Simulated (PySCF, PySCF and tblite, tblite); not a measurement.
# C₈H₄F₂S₂: telling isomers apart by computed NMR, part 2 of 4

PySCF and tblite. Atoms count from 0. The steps go on from the part before.

### 5 Boltzmann average, isomer A: properties at PBE0/pcSseg-1

The job: settings as JSON, then the geometry in Å.

```
{"job": {"study": "conf", "smiles": "Fc1ccsc1-c1sccc1F", "search": {"seed": 2201, "n_embed": 200, "ff_keep": 30, "window": 2.5, "nmax": 7, "temps": [250, 298.15, 350], "t_ref": 298.15, "order": 0.001}, "level": {"nmr": {"xc": "PBE0", "basis": "pcSseg-1"}}, "kind": "conf"}, "charge": 0, "multiplicity": 1}
C     -2.919588    -0.780885     0.180191
C     -3.125651     0.559576     0.097514
S     -1.662917     1.448257    -0.036914
C     -0.713788    -0.006248     0.016254
C     -1.549110    -1.092825     0.133856
F     -1.092736    -2.354284     0.198769
C      0.713141     0.009208    -0.058873
S      1.661752    -1.445276     0.004875
C      3.124269    -0.558616    -0.143935
C      2.918658     0.781165    -0.238273
C      1.548502     1.094325    -0.189220
F      1.092523     2.355325    -0.265282
H     -3.691320    -1.522281     0.269314
H     -4.058845     1.085228     0.106560
H      4.057064    -1.084944    -0.152884
H      3.690446     1.521220    -0.338055
```

The log of the run:

```text
conformer  sym    E(xTB)   E(DFT)   G(298.15 K)  weight  dipole/D
    1     C2h     0.000    0.000    0.000   0.9061    0.002
    2     C2      2.028    1.795    1.343   0.0939    1.580

mean shielding (ppm) by class
class atoms           250 K   298.15 K      350 K
  0 C  0,9           64.546     64.454     64.348
  1 C  1,8           57.102     57.076     57.046
  2 S  2,7          309.201    309.333    309.487
  3 C  3,6           63.337     63.379     63.428
  4 C  4,10          24.128     24.134     24.141
  5 F  5,11         309.736     309.29    308.772
  6 H  12,15         24.707     24.708     24.709
  7 H  13,14          24.71     24.711     24.712
```

Hardware: 1 thread of Arm Neoverse V2, shared host.

The search (ETKDG and KDG, MMFF94s, GFN2-xTB) embedded 200 structures, kept 2 distinct ones after the force field and 2 after xTB; 2 were carried on (window 2.5 kcal/mol at the search's own energies). Energies: PBE0/pcSseg-1 with D3(BJ).

The conformers at 298 K:

```
no.  group  mirror pair  ΔE xTB  ΔE DFT    ΔG  weight (%)  μ (D)  S2–C3–C6–S7 (°)     A, B, C (GHz)
  1    C2h           no    0.00    0.00  0.00        90.6   0.00              180  1.25, 0.64, 0.42
  2     C2          yes    2.03    1.79  1.34         9.4   1.58               27  1.25, 0.61, 0.43
```

Energies in kcal/mol. ΔG holds xTB vibrations and rotation, symmetry numbers and mirror pairs.

Weights (%) by temperature:

```csv
no.,250 K,298 K,350 K
1,94.5,90.6,86.1
2,5.5,9.4,13.9
```

How the weights hang on the way they are made:

```csv
scheme,1,2,mean μ (D)
DFT free energy,91,9,0.15
"DFT energy, symmetry counted",91,9,0.14
DFT energy alone,95,5,0.07
"xTB energy, symmetry counted",94,6,0.10
xTB free energy,93,7,0.10
lowest conformer only,100,0,0.00
equal weights,50,50,0.79
conformers found from three starts alone,100,0,0.00
```

Shifts against references run at the same level (33S CS2 504, 1H TMS 31.72, 13C TMS 186.9, 19F CFCl3 170.9 ppm of shielding), by class of atoms, at 298 K:

```csv
atoms,environment,no. 1,no. 2,average
"C4, C10",aromatic carbon bearing fluorine,162.8,162.7,162.8
"C1, C8",aromatic CH next to the ring sulfur,129.8,130.4,129.8
"C3, C6",substituted aromatic carbon next to the ring sulfur,123.6,122.6,123.5
"C0, C9",aromatic CH,122.3,124.6,122.5
"H12, H15",hydrogen on an aromatic CH,7.01,6.99,7.01
"H13, H14",hydrogen on an aromatic CH next to the ring sulfur,7.01,6.99,7.01
"S2, S7",aromatic ring sulfur,195,191,194
"F5, F11",aryl fluorine,-139.4,-128.0,-138.3
```

Effective distances for nuclear Overhauser effects, ⟨r⁻⁶⟩^(−1/6) over all pairs of two classes (Å): H12···H13 2.96.

### 6 GFN2-xTB relaxation, isomer B, conformer 1

The job: settings as JSON, then the geometry in Å.

```
{"job": {"xc": "GFN2-xTB", "basis": "xTB", "kind": "relax"}, "charge": 0, "multiplicity": 1}
C      2.829700     1.084300     0.089000
F      3.705600     2.088900    -0.017800
C      3.186800    -0.216000     0.326000
S      1.798000    -1.211100     0.379600
C      0.716400     0.097100     0.109800
C      1.421700     1.281200    -0.040400
C     -0.717800    -0.096100     0.030900
S     -1.793500     1.222900    -0.246800
C     -3.173600     0.208800    -0.184400
C     -2.826200    -1.088700     0.051500
F     -3.714500    -2.086500     0.143400
C     -1.431500    -1.285400     0.176500
H      4.166100    -0.613700     0.466000
H      0.980400     2.247300    -0.226300
H     -4.175400     0.623400    -0.316900
H     -0.979900    -2.247300     0.372900
```

The log of the run:

```text
step      E/eV     max force
  0    -955.02897    1.077
  1    -955.07180    0.375
  2    -955.07989    0.267
  3    -955.08407    0.173
  4    -955.09080    0.225
  5    -955.09413    0.221
  6    -955.09698    0.134
  7    -955.09841    0.092
  8    -955.09925    0.078
  9    -955.09973    0.064
 10    -955.10015    0.049
 11    -955.10049    0.040
 12    -955.10049    0.040
 13    -955.10063    0.027
 14    -955.10081    0.024
 15    -955.10086    0.023
 16    -955.10092    0.018
 17    -955.10095    0.014
 18    -955.10099    0.017
 19    -955.10101    0.011
 20    -955.10102    0.006
 21    -955.10103    0.006
 22    -955.10103    0.006
 23    -955.10104    0.006
 24    -955.10104    0.003
```

Hardware: 1 thread of Arm Neoverse V2, shared host.

Relaxing gained 0.072 eV and moved the atoms by 0.03 Å on average (rms).

**GFN2-xTB relaxation, isomer B, conformer 2**

The job: settings as JSON, then the geometry in Å.

```
{"job": {"xc": "GFN2-xTB", "basis": "xTB", "kind": "relax"}, "charge": 0, "multiplicity": 1}
C      2.889600    -0.626800     0.116100
F      3.798400    -1.543600     0.407900
C      3.204700     0.622300    -0.337500
S      1.781200     1.550900    -0.631800
C      0.744000     0.255300    -0.116900
C      1.486700    -0.852000     0.241300
C     -0.700400     0.365300    -0.127100
S     -1.528500     1.877700    -0.157500
C     -3.064400     1.119500    -0.122600
C     -2.948800    -0.239700    -0.075700
F     -3.997400    -1.071900    -0.045200
C     -1.608300    -0.691200    -0.075400
H      4.171300     1.042100    -0.511800
H      1.072600    -1.783400     0.593400
H     -3.981000     1.716100    -0.132700
H     -1.327400    -1.731600    -0.037400
```

The log of the run:

```text
step      E/eV     max force
  0    -954.97292    1.311
  1    -955.00877    0.350
  2    -955.01627    0.246
  3    -955.02011    0.162
  4    -955.02389    0.180
  5    -955.02634    0.166
  6    -955.02855    0.115
  7    -955.02965    0.065
  8    -955.03017    0.055
  9    -955.03050    0.050
 10    -955.03085    0.063
 11    -955.03117    0.057
 12    -955.03144    0.047
 13    -955.03165    0.033
 14    -955.03165    0.033
 15    -955.03176    0.028
 16    -955.03196    0.026
 17    -955.03202    0.024
 18    -955.03215    0.026
 19    -955.03228    0.026
 20    -955.03247    0.036
 21    -955.03280    0.058
 22    -955.03327    0.068
 23    -955.03377    0.055
 24    -955.03416    0.044
 25    -955.03448    0.049
 26    -955.03481    0.053
 27    -955.03518    0.050
 28    -955.03553    0.046
 29    -955.03576    0.034
 30    -955.03589    0.032
 31    -955.03599    0.032
 32    -955.03609    0.029
 33    -955.03621    0.037
 34    -955.03634    0.040
 35    -955.03648    0.034
 36    -955.03662    0.030
 37    -955.03675    0.027
 38    -955.03684    0.025
 39    -955.03692    0.026
 40    -955.03701    0.027
 41    -955.03716    0.039
 42    -955.03741    0.045
 43    -955.03774    0.051
 44    -955.03807    0.048
 45    -955.03836    0.037
 46    -955.03863    0.044
 47    -955.03890    0.043
 48    -955.03918    0.042
 49    -955.03945    0.044
 50    -955.03975    0.046
 51    -955.04013    0.050
 52    -955.04060    0.048
 53    -955.04102    0.043
 54    -955.04132    0.038
 55    -955.04153    0.055
 56    -955.04182    0.047
 57    -955.04207    0.032
 58    -955.04235    0.023
 59    -955.04238    0.015
 60    -955.04242    0.011
 61    -955.04244    0.011
 62    -955.04246    0.010
 63    -955.04247    0.010
 64    -955.04248    0.008
 65    -955.04248    0.005
 66    -955.04249    0.004
```

Gain 0.070 eV; displacement 0.20 Å root mean square.

### 7 Shieldings, isomer B, conformer 1: PBE0/pcSseg-1

The job: settings as JSON, then the geometry in Å.

```
{"job": {"xc": "PBE0", "basis": "pcSseg-1", "kind": "nmr", "pop": false}, "charge": 0, "multiplicity": 1}
C      2.788844     1.071442     0.088804
F      3.672591     2.073305    -0.012644
C      3.156676    -0.217636     0.323675
S      1.782074    -1.239531     0.394220
C      0.706141     0.099026     0.102992
C      1.402174     1.270788    -0.039370
C     -0.706696    -0.099193     0.037234
S     -1.781572     1.240518    -0.252713
C     -3.156908     0.219619    -0.183760
C     -2.790161    -1.070083     0.049507
F     -3.674865    -2.071337     0.148821
C     -1.403628    -1.270617     0.177942
H      4.143035    -0.612493     0.456114
H      0.946972     2.225648    -0.225858
H     -4.142854     0.615605    -0.315682
H     -0.949421    -2.226118     0.363707
```

The log of the run:

```text
coarse grid: 16592 points
cycle   1  E = -1302.2238850772  dE =  2.587e+00  |g| = 5.991e-01  |ddm| = 4.647e+00
cycle   2  E = -1302.1963419640  dE =  2.754e-02  |g| = 7.532e-01  |ddm| = 1.228e+00
cycle   3  E = -1302.2876035104  dE = -9.126e-02  |g| = 8.258e-02  |ddm| = 7.146e-01
cycle   4  E = -1302.2882979246  dE = -6.944e-04  |g| = 5.083e-02  |ddm| = 1.386e-01
cycle   5  E = -1302.2889287974  dE = -6.309e-04  |g| = 1.621e-02  |ddm| = 7.943e-02
cycle   6  E = -1302.2889870917  dE = -5.829e-05  |g| = 6.165e-03  |ddm| = 1.988e-02
cycle   7  E = -1302.2889958433  dE = -8.752e-06  |g| = 8.991e-04  |ddm| = 6.697e-03
final grid: 157856 points
cycle   8  E = -1302.3775536098  dE = -3.400e-05  |g| = 1.139e-02  |ddm| = 5.995e-02
cycle   9  E = -1302.3775153122  dE =  3.830e-05  |g| = 1.693e-02  |ddm| = 3.109e-02
cycle  10  E = -1302.3775852023  dE = -6.989e-05  |g| = 1.119e-03  |ddm| = 2.039e-02
cycle  11  E = -1302.3775854234  dE = -2.211e-07  |g| = 4.127e-04  |ddm| = 1.378e-03
cycle  12  E = -1302.3775854609  dE = -3.753e-08  |g| = 1.564e-04  |ddm| = 5.149e-04
cycle  13  E = -1302.3775854661  dE = -5.154e-09  |g| = 6.053e-05  |ddm| = 2.073e-04
cycle  14  E = -1302.3775854670  dE = -9.063e-10  |g| = 1.395e-05  |ddm| = 8.767e-05
converged SCF energy = -1302.3775854670

GIAO shielding tensors (ppm)
atom      isotropic    diamagn.    paramagn.     s11        s22        s33       span
  0 C       19.825     255.086    -235.261    -41.422     40.185     60.713    102.135
  1 F      305.750     469.853    -164.103    196.738    317.579    402.933    206.195
  2 C       76.326     267.402    -191.076      4.472     77.856    146.650    142.178
  3 S      332.104    1057.737    -725.633    177.936    389.579    428.797    250.861
  4 C       40.732     259.995    -219.264    -27.889     18.111    131.974    159.864
  5 C       70.335     251.969    -181.634      6.708     55.911    148.387    141.678
  6 C       40.729     260.001    -219.272    -27.867     18.102    131.952    159.818
  7 S      332.073    1057.761    -725.688    177.777    389.670    428.772    250.995
  8 C       76.326     267.378    -191.052      4.472     77.833    146.672    142.199
  9 C       19.818     255.139    -235.321    -41.427     40.192     60.690    102.117
 10 F      305.731     469.835    -164.104    196.750    317.584    402.859    206.108
 11 C       70.357     251.949    -181.592      6.758     55.883    148.431    141.673
 12 H       25.197      29.575      -4.378     21.718     25.649     28.224      6.506
 13 H       24.538      31.455      -6.916     19.845     25.042     28.729      8.884
 14 H       25.198      29.592      -4.395     21.718     25.651     28.225      6.507
 15 H       24.541      31.438      -6.897     19.853     25.048     28.722      8.869
```

It took 38 s on 1 thread of Arm Neoverse V2, shared host.

Key values: HOMO -6.36 eV, LUMO -1.93 eV; dipole 0.00 D.

### 8 Shieldings, isomer B, conformer 2: PBE0/pcSseg-1

The job: settings as JSON, then the geometry in Å.

```
{"job": {"xc": "PBE0", "basis": "pcSseg-1", "kind": "nmr", "pop": false}, "charge": 0, "multiplicity": 1}
C      2.868623    -0.624315     0.036083
F      3.805860    -1.566473     0.210078
C      3.167354     0.679610    -0.215550
S      1.736872     1.607753    -0.383027
C      0.731983     0.213361    -0.109319
C      1.492942    -0.909160     0.099833
C     -0.694657     0.315355    -0.118604
S     -1.487166     1.838457    -0.402839
C     -3.037209     1.123400    -0.255998
C     -2.930453    -0.209606    -0.002146
F     -3.994336    -1.008687     0.158508
C     -1.610292    -0.687277     0.079250
H      4.133235     1.131788    -0.309906
H      1.102017    -1.890457     0.288974
H     -3.927236     1.709028    -0.361267
H     -1.365134    -1.713833     0.272923
```

The log of the run:

```text
coarse grid: 16592 points
cycle   1  E = -1302.2214834835  dE =  2.590e+00  |g| = 6.055e-01  |ddm| = 4.679e+00
cycle   2  E = -1302.1859248845  dE =  3.556e-02  |g| = 7.771e-01  |ddm| = 1.260e+00
cycle   3  E = -1302.2862674116  dE = -1.003e-01  |g| = 8.865e-02  |ddm| = 7.754e-01
cycle   4  E = -1302.2873337797  dE = -1.066e-03  |g| = 5.384e-02  |ddm| = 1.693e-01
cycle   5  E = -1302.2880549043  dE = -7.211e-04  |g| = 1.606e-02  |ddm| = 7.644e-02
cycle   6  E = -1302.2881093956  dE = -5.449e-05  |g| = 6.069e-03  |ddm| = 1.891e-02
cycle   7  E = -1302.2881176054  dE = -8.210e-06  |g| = 1.711e-03  |ddm| = 7.107e-03
final grid: 157856 points
cycle   8  E = -1302.3763610823  dE = -3.905e-05  |g| = 1.069e-02  |ddm| = 5.741e-02
cycle   9  E = -1302.3763223948  dE =  3.869e-05  |g| = 1.642e-02  |ddm| = 2.815e-02
cycle  10  E = -1302.3763876582  dE = -6.526e-05  |g| = 1.410e-03  |ddm| = 2.053e-02
cycle  11  E = -1302.3763881299  dE = -4.717e-07  |g| = 5.904e-04  |ddm| = 2.417e-03
cycle  12  E = -1302.3763882159  dE = -8.595e-08  |g| = 8.825e-05  |ddm| = 6.324e-04
cycle  13  E = -1302.3763882165  dE = -6.530e-10  |g| = 5.702e-05  |ddm| = 1.443e-04
cycle  14  E = -1302.3763882173  dE = -7.326e-10  |g| = 1.323e-05  |ddm| = 7.812e-05
converged SCF energy = -1302.3763882173

GIAO shielding tensors (ppm)
atom      isotropic    diamagn.    paramagn.     s11        s22        s33       span
  0 C       19.281     254.741    -235.461    -42.510     40.017     60.335    102.845
  1 F      305.568     470.426    -164.858    197.056    318.218    401.430    204.374
  2 C       77.334     267.463    -190.130      7.897     77.611    146.492    138.595
  3 S      332.566    1056.941    -724.375    179.145    393.231    425.322    246.177
  4 C       40.730     259.577    -218.848    -28.441     19.330    131.299    159.740
  5 C       70.167     251.538    -181.370      8.074     52.834    149.594    141.519
  6 C       40.737     259.573    -218.836    -28.445     19.334    131.322    159.767
  7 S      332.577    1056.944    -724.367    179.139    393.227    425.367    246.228
  8 C       77.358     267.471    -190.113      7.951     77.603    146.520    138.569
  9 C       19.307     254.745    -235.438    -42.448     40.018     60.350    102.798
 10 F      305.594     470.423    -164.829    197.074    318.195    401.513    204.439
 11 C       70.173     251.535    -181.362      8.071     52.850    149.597    141.525
 12 H       25.273      29.388      -4.115     21.712     25.618     28.489      6.777
 13 H       24.527      32.451      -7.924     20.150     25.468     27.962      7.812
 14 H       25.275      29.390      -4.115     21.713     25.618     28.494      6.782
 15 H       24.528      32.452      -7.924     20.150     25.468     27.965      7.814
```

It took 37 s on 1 thread of Arm Neoverse V2, shared host.

This run: HOMO -6.35 eV, LUMO -1.93 eV; dipole 0.96 D.

### 9 Averages, isomer B: properties at PBE0/pcSseg-1

The job: settings as JSON, then the geometry in Å.

```
{"job": {"study": "conf", "smiles": "Fc1csc(-c2cc(F)cs2)c1", "search": {"seed": 2201, "n_embed": 200, "ff_keep": 30, "window": 2.5, "nmax": 7, "temps": [250, 298.15, 350], "t_ref": 298.15, "order": 0.001}, "level": {"nmr": {"xc": "PBE0", "basis": "pcSseg-1"}}, "kind": "conf"}, "charge": 0, "multiplicity": 1}
C      2.788844     1.071442     0.088804
F      3.672591     2.073305    -0.012644
C      3.156676    -0.217636     0.323675
S      1.782074    -1.239531     0.394220
C      0.706141     0.099026     0.102992
C      1.402174     1.270788    -0.039370
C     -0.706696    -0.099193     0.037234
S     -1.781572     1.240518    -0.252713
C     -3.156908     0.219619    -0.183760
C     -2.790161    -1.070083     0.049507
F     -3.674865    -2.071337     0.148821
C     -1.403628    -1.270617     0.177942
H      4.143035    -0.612493     0.456114
H      0.946972     2.225648    -0.225858
H     -4.142854     0.615605    -0.315682
H     -0.949421    -2.226118     0.363707
```

The log of the run:

```text
conformer  sym    E(xTB)   E(DFT)   G(298.15 K)  weight  dipole/D
    1     C2h     0.000    0.000    0.000   0.7460    0.002
    2     C2v     1.350    0.758    0.638   0.2540    0.956

mean shielding (ppm) by class
class atoms           250 K   298.15 K      350 K
  0 C  0,9            19.71     19.688     19.669
  1 F  1,10         305.707      305.7    305.694
  2 C  2,8           76.542     76.585     76.622
  3 S  3,7          332.191    332.211    332.229
  4 C  4,6           40.731     40.731     40.731
  5 C  5,11          70.309     70.302     70.295
  6 H  12,14         25.214     25.217      25.22
  7 H  13,15         24.537     24.537     24.536
```

The search (ETKDG and KDG, MMFF94s, GFN2-xTB) embedded 200 structures, kept 2 distinct ones after the force field and 2 after xTB; 2 were carried on (window 2.5 kcal/mol at the search's own energies). Energies: PBE0/pcSseg-1 with D3(BJ).

The conformers at 298 K:

```
no.  group  mirror pair  ΔE xTB  ΔE DFT    ΔG  weight (%)  μ (D)  S3–C4–C6–S7 (°)     A, B, C (GHz)
  1    C2h           no    0.00    0.00  0.00        74.6   0.00              180  1.77, 0.39, 0.32
  2    C2v           no    1.35    0.76  0.64        25.4   0.96                0  1.69, 0.39, 0.32
```

Energies in kcal/mol. ΔG holds xTB vibrations and rotation, symmetry numbers and mirror pairs.

Weights (%) by temperature:

```
no.  250 K  298 K  350 K
  1   78.8   74.6   71.0
  2   21.1   25.4   29.0
```

How the weights hang on the way they are made:

| scheme | 1 | 2 | mean μ (D) |
| --- | --- | --- | --- |
| DFT free energy | 75 | 25 | 0.24 |
| DFT energy, symmetry counted | 78 | 22 | 0.21 |
| DFT energy alone | 78 | 22 | 0.21 |
| xTB energy, symmetry counted | 91 | 9 | 0.09 |
| xTB free energy | 89 | 11 | 0.11 |
| lowest conformer only | 100 | 0 | 0.00 |
| equal weights | 50 | 50 | 0.48 |

Shifts against references run at the same level (33S CS2 504, 1H TMS 31.72, 13C TMS 186.9, 19F CFCl3 170.9 ppm of shielding), by class of atoms, at 298 K:

```csv
atoms,environment,no. 1,no. 2,average
"C0, C9",aromatic carbon bearing fluorine,167.1,167.6,167.2
"C4, C6",substituted aromatic carbon next to the ring sulfur,146.2,146.2,146.2
"C5, C11",aromatic CH,116.6,116.8,116.6
"C2, C8",aromatic CH next to the ring sulfur,110.6,109.6,110.3
"H13, H15",hydrogen on an aromatic CH,7.18,7.19,7.18
"H12, H14",hydrogen on an aromatic CH next to the ring sulfur,6.52,6.44,6.50
"F1, F10",aryl fluorine,-134.8,-134.6,-134.8
"S3, S7",aromatic ring sulfur,172,171,172
```

(Continued in part 3 of 4.)
